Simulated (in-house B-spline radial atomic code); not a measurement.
**Te³⁵⁺: excited configurations in jj coupling**

Aim: the energies of several excited configurations of Te³⁵⁺ above a reference configuration, each from its own self-consistent run.

Method: Dirac-Hartree-Fock, average of configuration, Fermi nucleus, basis-set limit. Code: in-house B-spline radial atomic code version 1.

**1. The atom as given**

```
element       : tellurium (Z = 52)
charge        : +35
electrons     : 17
configuration : 1s2 2s2 2p6 3s2 3p-2 3p+3
Hamiltonian   : Dirac-Coulomb
nucleus       : Fermi, rms radius 4.742 fm
```

In configurations, a minus sign after the shell means j = l − 1/2 and a plus sign j = l + 1/2; the count of electrons follows.

Settings of the run:

```ini
Z = 52
electrons = 17.0
configuration = 1s2 2s2 2p6 3s2 3p-2 3p+3
hamiltonian = dirac
method = hf
spin_polarised = False
nucleus = fermi
rms_radius = 4.7423
mass_number = 130
atomic_mass = 129.906222745
speed_of_light = 137.035999084
```

From the earlier run of the reference: total energy -5826.371513 hartree. Levels, eight at most:

```csv
orbital,occupation,energy (eV),<r> (bohr)
1s1/2,2,-33925.4,0.02780
2s1/2,2,-6864.32,0.1178
2p1/2,2,-6552.02,0.09949
2p3/2,4,-6268.40,0.1049
3s1/2,2,-2578.30,0.2921
3p1/2,2,-2457.57,0.2792
3p3/2,3,-2391.72,0.2873
```

**2. 1s2 2s2 2p6 3s1 3p-2 3p+3 6d+1**

Settings: those of step 1 with these lines changed.

```diff
@@ -2,3 +2,3 @@
 electrons = 17.0
-configuration = 1s2 2s2 2p6 3s2 3p-2 3p+3
+configuration = 1s2 2s2 2p6 3s1 3p-2 3p+3 6d+1
 hamiltonian = dirac
```

From the run's result record (rounded, not every field):

```text
{
  "status": "converged",
  "scf [iteration, energy, orbital gradient]": [
    [1, -5716.14634824, 7.83],
    [2, -5750.37438809, 0.444],
    [3, -5750.50209433, 0.206],
    [4, -5750.52986539, 0.0956],
    [5, -5750.53754798, 0.00702],
    [6, -5750.53758342, 3.41e-05],
    [7, -5750.53758342, 3.69e-07]
  ],
  "energy [hartree]": {"total": -5750.53758342, "kinetic": 6130.15270155, "nuclear": -12632.9640036, "coulomb": 855.987258732, "exact_exchange": -103.713540145},
  "breit [hartree]": {"gaunt": 5.064572, "retardation": -0.4855104, "frequency_dependence": -0.05169523},
  "qed [hartree]": {"self_energy": 3.793105, "uehling": -0.5110982, "wichmann_kroll": 0.01132076},
  "recoil [hartree]": 0.01805215,
  "total_with_corrections [hartree]": -5742.6988369,
  "orbitals [hartree, bohr; first row names the columns]": [
    ["name", "occ", "eps", "<r>"],
    ["1s1/2", 2.0, -1249.9345, 0.027802],
    ["2s1/2", 2.0, -254.86985, 0.11781],
    ["2p1/2", 2.0, -243.57403, 0.099386],
    ["2p3/2", 4.0, -233.1328, 0.10482],
    ["3s1/2", 1.0, -96.839344, 0.29035],
    ["3p1/2", 2.0, -92.123783, 0.27746],
    ["3p3/2", 3.0, -89.66751, 0.28552],
    ["6d5/2", 1.0, -18.886412, 1.3472]
  ],
  "sum_r [bohr^k]": {"-1": 242.9453, "1": 3.958317, "2": 2.715702},
  "energy_minus_base [hartree]": 75.8339296,
  "energy_minus_base_with_corrections [hartree]": 75.7328349
}
```

It took 0.31 s on 1 thread, shared host.

energy_minus_base is the energy less that of the reference run.

**3. 1s2 2s2 2p6 3s1 3p-1 3p+4 5d+1**

Settings: those of step 2 with these lines changed.

```diff
@@ -2,3 +2,3 @@
 electrons = 17.0
-configuration = 1s2 2s2 2p6 3s1 3p-2 3p+3 6d+1
+configuration = 1s2 2s2 2p6 3s1 3p-1 3p+4 5d+1
 hamiltonian = dirac
```

Result record:

```text
{
  "status": "converged",
  "scf [iteration, energy, orbital gradient]": [
    [1, -5722.26161782, 7.83],
    [2, -5756.49994978, 0.477],
    [3, -5756.63231478, 0.222],
    [4, -5756.66103048, 0.104],
    [5, -5756.66894582, 0.00705],
    [6, -5756.66898385, 1.93e-05],
    [7, -5756.66898385, 3.64e-07]
  ],
  "energy [hartree]": {"total": -5756.66898385, "kinetic": 6130.90542514, "nuclear": -12645.4093016, "coulomb": 861.503046238, "exact_exchange": -103.66815361},
  "breit [hartree]": {"gaunt": 5.034482, "retardation": -0.4864466, "frequency_dependence": -0.0544814},
  "qed [hartree]": {"self_energy": 3.797273, "uehling": -0.5108637, "wichmann_kroll": 0.01131509},
  "recoil [hartree]": 0.01808574,
  "total_with_corrections [hartree]": -5748.85961965,
  "orbitals [hartree, bohr; first row names the columns]": [
    ["name", "occ", "eps", "<r>"],
    ["1s1/2", 2.0, -1249.647, 0.027801],
    ["2s1/2", 2.0, -254.51208, 0.11781],
    ["2p1/2", 2.0, -243.03477, 0.099549],
    ["2p3/2", 4.0, -232.86424, 0.10467],
    ["3s1/2", 1.0, -96.493516, 0.29044],
    ["3p1/2", 1.0, -91.936136, 0.27729],
    ["3p3/2", 4.0, -89.267971, 0.28575],
    ["5d5/2", 1.0, -27.487931, 0.90011]
  ],
  "sum_r [bohr^k]": {"-1": 243.1847, "1": 3.519844, "2": 1.592767},
  "energy_minus_base [hartree]": 69.7025292,
  "energy_minus_base_with_corrections [hartree]": 69.5720522
}
```

It took 0.33 s on 1 thread, shared host.

Radial density 4πr²n(r) and radial functions P(r) = rR(r):

```csv
r (bohr),4πr²n,3s1/2,3p3/2,5d5/2
0.00216,6.674,0.2877,0.0091,0.0000
0.00317,12.22,0.3872,0.0188,0.0001
0.00465,21.30,0.5063,0.0385,0.0003
0.00682,34.56,0.6330,0.0771,0.0009
0.0100,50.60,0.7359,0.1504,0.0026
0.0147,64.21,0.7534,0.2830,0.0075
0.0216,67.58,0.5895,0.5013,0.0209
0.0316,61.02,0.1566,0.8066,0.0549
0.0464,61.20,-0.5349,1.1297,0.1344
0.0681,76.94,-1.1665,1.2297,0.2924
0.0999,73.64,-1.0856,0.7288,0.5308
0.147,38.37,0.1654,-0.5359,0.7072
0.215,27.33,1.7517,-1.8308,0.4466
0.316,23.27,2.0119,-1.9410,-0.4311
0.463,5.640,0.9198,-0.9150,-0.8448
0.680,0.3328,0.1432,-0.1575,0.4402
0.997,1.663,0.0051,-0.0066,1.2895
1.46,0.1968,0.0000,0.0000,0.4435
2.15,0.0005243,0.0000,0.0000,0.0229
3.15,1.119e-08,0.0000,0.0000,0.0001
```

Clear maxima of the radial density (full grid of the record): 0.022, 0.083, 1.00 bohr.

**4. 1s2 2s2 2p6 3s1 3p-2 3p+3 6g+1**

Settings: those of step 3 with these lines changed.

```diff
@@ -2,3 +2,3 @@
 electrons = 17.0
-configuration = 1s2 2s2 2p6 3s1 3p-1 3p+4 5d+1
+configuration = 1s2 2s2 2p6 3s1 3p-2 3p+3 6g+1
 hamiltonian = dirac
```

Result record:

```text
{
  "status": "converged",
  "scf [iteration, energy, orbital gradient]": [
    [1, -5715.30209575, 7.84],
    [2, -5749.56619196, 0.443],
    [3, -5749.69389614, 0.206],
    [4, -5749.72165977, 0.0955],
    [5, -5749.72934006, 0.00699],
    [6, -5749.72937543, 3.28e-05],
    [7, -5749.72937543, 3.67e-07]
  ],
  "energy [hartree]": {"total": -5749.72937543, "kinetic": 6129.30882187, "nuclear": -12631.5358176, "coulomb": 856.143100674, "exact_exchange": -103.645480325},
  "breit [hartree]": {"gaunt": 5.061604, "retardation": -0.484568, "frequency_dependence": -0.05169357},
  "qed [hartree]": {"self_energy": 3.793156, "uehling": -0.5111153, "wichmann_kroll": 0.01132114},
  "recoil [hartree]": 0.01807529,
  "total_with_corrections [hartree]": -5741.89259613,
  "orbitals [hartree, bohr; first row names the columns]": [
    ["name", "occ", "eps", "<r>"],
    ["1s1/2", 2.0, -1249.9647, 0.027802],
    ["2s1/2", 2.0, -254.87478, 0.1178],
    ["2p1/2", 2.0, -243.59062, 0.099375],
    ["2p3/2", 4.0, -233.13964, 0.10481],
    ["3s1/2", 1.0, -96.777686, 0.29027],
    ["3p1/2", 2.0, -92.066725, 0.27736],
    ["3p3/2", 3.0, -89.607968, 0.28542],
    ["6g9/2", 1.0, -18.078005, 1.2133]
  ],
  "sum_r [bohr^k]": {"-1": 242.9179, "1": 3.823713, "2": 2.326065},
  "energy_minus_base [hartree]": 76.6421376,
  "energy_minus_base_with_corrections [hartree]": 76.5390757
}
```

Wall time 0.32 s (1 thread, shared host).

**5. Run with 1s2 2s2 2p6 3s2 3p-2 3p+2 4d+1**

Settings: those of step 4 with these lines changed.

```diff
@@ -2,3 +2,3 @@
 electrons = 17.0
-configuration = 1s2 2s2 2p6 3s1 3p-2 3p+3 6g+1
+configuration = 1s2 2s2 2p6 3s2 3p-2 3p+2 4d+1
 hamiltonian = dirac
```

Result record:

```text
{
  "status": "converged",
  "scf [iteration, energy, orbital gradient]": [
    [1, -5747.62397462, 7.45],
    [2, -5782.01041197, 0.439],
    [3, -5782.13995762, 0.205],
    [4, -5782.1681214, 0.0954],
    [5, -5782.17591369, 0.00654],
    [6, -5782.17594978, 3.69e-05],
    [7, -5782.17594978, 4.86e-07]
  ],
  "energy [hartree]": {"total": -5782.17594978, "kinetic": 6167.93452828, "nuclear": -12719.9685918, "coulomb": 875.442278068, "exact_exchange": -105.584164333},
  "breit [hartree]": {"gaunt": 5.05933, "retardation": -0.4795515, "frequency_dependence": -0.04871005},
  "qed [hartree]": {"self_energy": 3.840556, "uehling": -0.5175744, "wichmann_kroll": 0.01146199},
  "recoil [hartree]": 0.01829905,
  "total_with_corrections [hartree]": -5774.29213785,
  "orbitals [hartree, bohr; first row names the columns]": [
    ["name", "occ", "eps", "<r>"],
    ["1s1/2", 2.0, -1248.7617, 0.027799],
    ["2s1/2", 2.0, -253.78505, 0.11768],
    ["2p1/2", 2.0, -242.4033, 0.099384],
    ["2p3/2", 4.0, -231.89915, 0.10486],
    ["3s1/2", 2.0, -95.461607, 0.29109],
    ["3p1/2", 2.0, -91.250324, 0.27786],
    ["3p3/2", 2.0, -88.863716, 0.28595],
    ["4d5/2", 1.0, -43.669746, 0.53622]
  ],
  "sum_r [bohr^k]": {"-1": 244.6186, "1": 3.155183, "2": 1.00105},
  "energy_minus_base [hartree]": 44.1955632,
  "energy_minus_base_with_corrections [hartree]": 44.139534
}
```

Wall time 0.28 s (1 thread, shared host).

**6. Configuration 1s2 2s2 2p6 3s1 3p-2 3p+3 5f+1**

Settings: those of step 5 with these lines changed.

```diff
@@ -2,3 +2,3 @@
 electrons = 17.0
-configuration = 1s2 2s2 2p6 3s2 3p-2 3p+2 4d+1
+configuration = 1s2 2s2 2p6 3s1 3p-2 3p+3 5f+1
 hamiltonian = dirac
```

Result record:

```text
{
  "status": "converged",
  "scf [iteration, energy, orbital gradient]": [
    [1, -5723.80677985, 7.83],
    [2, -5757.99566323, 0.443],
    [3, -5758.12521824, 0.206],
    [4, -5758.15334698, 0.0953],
    [5, -5758.16111371, 0.00703],
    [6, -5758.16115016, 3.21e-05],
    [7, -5758.16115016, 3.63e-07]
  ],
  "energy [hartree]": {"total": -5758.16115016, "kinetic": 6137.73751682, "nuclear": -12655.4188318, "coulomb": 863.247914523, "exact_exchange": -103.727749714},
  "breit [hartree]": {"gaunt": 5.061553, "retardation": -0.4846775, "frequency_dependence": -0.05167066},
  "qed [hartree]": {"self_energy": 3.793057, "uehling": -0.5111018, "wichmann_kroll": 0.01132084},
  "recoil [hartree]": 0.01811341,
  "total_with_corrections [hartree]": -5750.32455579,
  "orbitals [hartree, bohr; first row names the columns]": [
    ["name", "occ", "eps", "<r>"],
    ["1s1/2", 2.0, -1249.5025, 0.027802],
    ["2s1/2", 2.0, -254.40983, 0.11781],
    ["2p1/2", 2.0, -243.12418, 0.099378],
    ["2p3/2", 4.0, -232.67488, 0.10482],
    ["3s1/2", 1.0, -96.384325, 0.29045],
    ["3p1/2", 2.0, -91.662136, 0.27757],
    ["3p3/2", 3.0, -89.216527, 0.28563],
    ["5f7/2", 1.0, -26.51031, 0.84956]
  ],
  "sum_r [bohr^k]": {"-1": 243.3772, "1": 3.461261, "2": 1.488921},
  "energy_minus_base [hartree]": 68.2103628,
  "energy_minus_base_with_corrections [hartree]": 68.107116
}
```

Run time: 0.3 s. Hardware: 1 thread, shared host.

**7. Configuration 1s2 2s2 2p6 3s2 3p-1 3p+4**

Settings: those of step 6 with these lines changed.

```diff
@@ -2,3 +2,3 @@
 electrons = 17.0
-configuration = 1s2 2s2 2p6 3s1 3p-2 3p+3 5f+1
+configuration = 1s2 2s2 2p6 3s2 3p-1 3p+4
 hamiltonian = dirac
```

Result record:

```text
{
  "status": "converged",
  "scf [iteration, energy, orbital gradient]": [
    [1, -5790.33870225, 7.32],
    [2, -5823.79339942, 0.468],
    [3, -5823.91095369, 0.218],
    [4, -5823.93660837, 0.102],
    [5, -5823.94375472, 0.00649],
    [6, -5823.94378521, 2.8e-05],
    [7, -5823.94378522, 3.54e-07]
  ],
  "energy [hartree]": {"total": -5823.94378521, "kinetic": 6205.35429005, "nuclear": -12819.5183113, "coulomb": 899.288045183, "exact_exchange": -109.067809187},
  "breit [hartree]": {"gaunt": 5.09449, "retardation": -0.4911636, "frequency_dependence": -0.05385042},
  "qed [hartree]": {"self_energy": 3.847462, "uehling": -0.5171158, "wichmann_kroll": 0.01145185},
  "recoil [hartree]": 0.01839945,
  "total_with_corrections [hartree]": -5816.03411159,
  "orbitals [hartree, bohr; first row names the columns]": [
    ["name", "occ", "eps", "<r>"],
    ["1s1/2", 2.0, -1246.9123, 0.027803],
    ["2s1/2", 2.0, -252.34989, 0.11777],
    ["2p1/2", 2.0, -240.70215, 0.099645],
    ["2p3/2", 4.0, -230.53945, 0.10478],
    ["3s1/2", 2.0, -94.79251, 0.29204],
    ["3p1/2", 1.0, -90.518634, 0.27887],
    ["3p3/2", 4.0, -87.883345, 0.28736]
  ],
  "sum_r [bohr^k]": {"-1": 246.533, "1": 2.921955, "2": 0.7770512},
  "energy_minus_base [hartree]": 2.42772779,
  "energy_minus_base_with_corrections [hartree]": 2.39756025
}
```


**8. All configurations in order**

| net move | configuration | energy above the reference (eV) | with Breit, QED, recoil (eV) | largest <r> (bohr) |
| --- | --- | --- | --- | --- |
| 3p1/2 → 3p3/2 | 1s2 2s2 2p6 3s2 3p-1 3p+4 | 66.062 | 65.241 | 0.292 |
| 3p3/2 → 4d5/2 | 1s2 2s2 2p6 3s2 3p-2 3p+2 4d+1 | 1202.62 | 1201.10 | 0.536 |
| 3s → 5f7/2 | 1s2 2s2 2p6 3s1 3p-2 3p+3 5f+1 | 1856.10 | 1853.29 | 0.850 |
| 3p1/2, 3s → 3p3/2, 5d5/2 | 1s2 2s2 2p6 3s1 3p-1 3p+4 5d+1 | 1896.70 | 1893.15 | 0.900 |
| 3s → 6d5/2 | 1s2 2s2 2p6 3s1 3p-2 3p+3 6d+1 | 2063.55 | 2060.80 | 1.35 |
| 3s → 6g9/2 | 1s2 2s2 2p6 3s1 3p-2 3p+3 6g+1 | 2085.54 | 2082.73 | 1.21 |

**Reading.** At the bottom stands 3p1/2 → 3p3/2 (66.062 eV), at the top 3s → 6g9/2 (2085.54 eV). These are averages over configurations, without correlation, not spectroscopic levels.
